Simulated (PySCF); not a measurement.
# C10H10Ce (Ce(Cp)2+): the cost of one run

The runs use PySCF 2.14.0; PBE, Ce lcecp-1-SVP with ECP47, C def2-SVP, H def2-SVP; scalar-relativistic core potentials, no spin–orbit coupling.

2 further runs of the same task are left out: 2 for a known fault of the program.

**1. Where the work starts**

21 atoms, charge 1, spin multiplicity 1.

Bond lengths: Ce1–C2 2.668 Å, Ce1–C3 2.668 Å, Ce1–C4 2.668 Å, Ce1–C5 2.668 Å, Ce1–C6 2.668 Å, Ce1–C12 2.668 Å, Ce1–C13 2.668 Å, Ce1–C14 2.668 Å, Ce1–C15 2.668 Å, Ce1–C16 2.668 Å, C2–C3 1.422 Å, C2–C6 1.422 Å, C2–H7 1.091 Å, C3–C4 1.422 Å, C3–H8 1.091 Å, C4–C5 1.422 Å, C4–H9 1.091 Å, C5–C6 1.422 Å and more. Angles: C2–Ce1–C3 30.9°, C2–Ce1–C4 51.1°, C2–Ce1–C5 51.1°, C2–Ce1–C6 30.9°, C2–Ce1–C12 180.0°, C2–Ce1–C13 149.1°, C2–Ce1–C14 128.9°, C2–Ce1–C15 128.9°, C2–Ce1–C16 149.1°, C3–Ce1–C4 30.9°, C3–Ce1–C5 51.1°, C3–Ce1–C6 51.1°, C3–Ce1–C12 149.1°, C3–Ce1–C13 128.9°, C3–Ce1–C14 128.9°, C3–Ce1–C15 149.1°, C3–Ce1–C16 180.0°, C4–Ce1–C5 30.9° and more.

Geometry (Å):

```xyz
21
C10H10Ce
Ce    0.0000    0.0000    0.0000
C     0.0000    1.2100    2.3773
C    -1.1508    0.3739    2.3773
C    -0.7112   -0.9789    2.3773
C     0.7112   -0.9789    2.3773
C     1.1508    0.3739    2.3773
H     0.0000    2.3000    2.4273
H    -2.1874    0.7107    2.4273
H    -1.3519   -1.8607    2.4273
H     1.3519   -1.8607    2.4273
H     2.1874    0.7107    2.4273
C     0.0000   -1.2100   -2.3773
C    -1.1508   -0.3739   -2.3773
C    -0.7112    0.9789   -2.3773
C     0.7112    0.9789   -2.3773
C     1.1508   -0.3739   -2.3773
H     0.0000   -2.3000   -2.4273
H    -2.1874   -0.7107   -2.4273
H    -1.3519    1.8607   -2.4273
H     1.3519    1.8607   -2.4273
H     2.1874   -0.7107   -2.4273
```

Formal oxidation states: Ce +3. Ligands: Cp is cyclopentadienyl. Each metal's 1 4f electrons lie in its core potential, so multiplicities, spins and levels count the valence alone.

**2. SCF at the start, singlet**

Contents of run.py (the lines that set the calculation):

```python
mol = gto.M(atom='''
Ce     0.00000     0.00000     0.00000
C      0.00000     1.21000     2.37730
C     -1.15080     0.37390     2.37730
C     -0.71120    -0.97890     2.37730
C      0.71120    -0.97890     2.37730
C      1.15080     0.37390     2.37730
H      0.00000     2.30000     2.42730
H     -2.18740     0.71070     2.42730
H     -1.35190    -1.86070     2.42730
H      1.35190    -1.86070     2.42730
H      2.18740     0.71070     2.42730
C      0.00000    -1.21000    -2.37730
C     -1.15080    -0.37390    -2.37730
C     -0.71120     0.97890    -2.37730
C      0.71120     0.97890    -2.37730
C      1.15080    -0.37390    -2.37730
H      0.00000    -2.30000    -2.42730
H     -2.18740    -0.71070    -2.42730
H     -1.35190     1.86070    -2.42730
H      1.35190     1.86070    -2.42730
H      2.18740    -0.71070    -2.42730''',
    basis={'Ce': 'lcecp-1-SVP', 'C': 'def2-SVP', 'H': 'def2-SVP'},
    ecp={'Ce': 'lcecp-1-SVP'},
    charge=1, spin=0)
mf = dft.RKS(mol, xc='PBE')
mf.grids.atom_grid = (50, 194)  # f atoms: unpruned, at least (60, 302)
mf = mf.density_fit()  # fitting sets: Ce AutoAux, C def2-universal-JKFIT, H def2-universal-JKFIT
mf.conv_tol = 1e-08; mf.max_cycle = 55
mf.kernel(dm0)  # dm0: free metal ions and neutral atoms
```

Command:

```console
$ OMP_NUM_THREADS=4 python run.py
```

**Question.** How long does this run take on 4 threads of Intel Xeon, shared host, and how much memory does it need?

About 17 s, with a peak of 1.4 GiB.
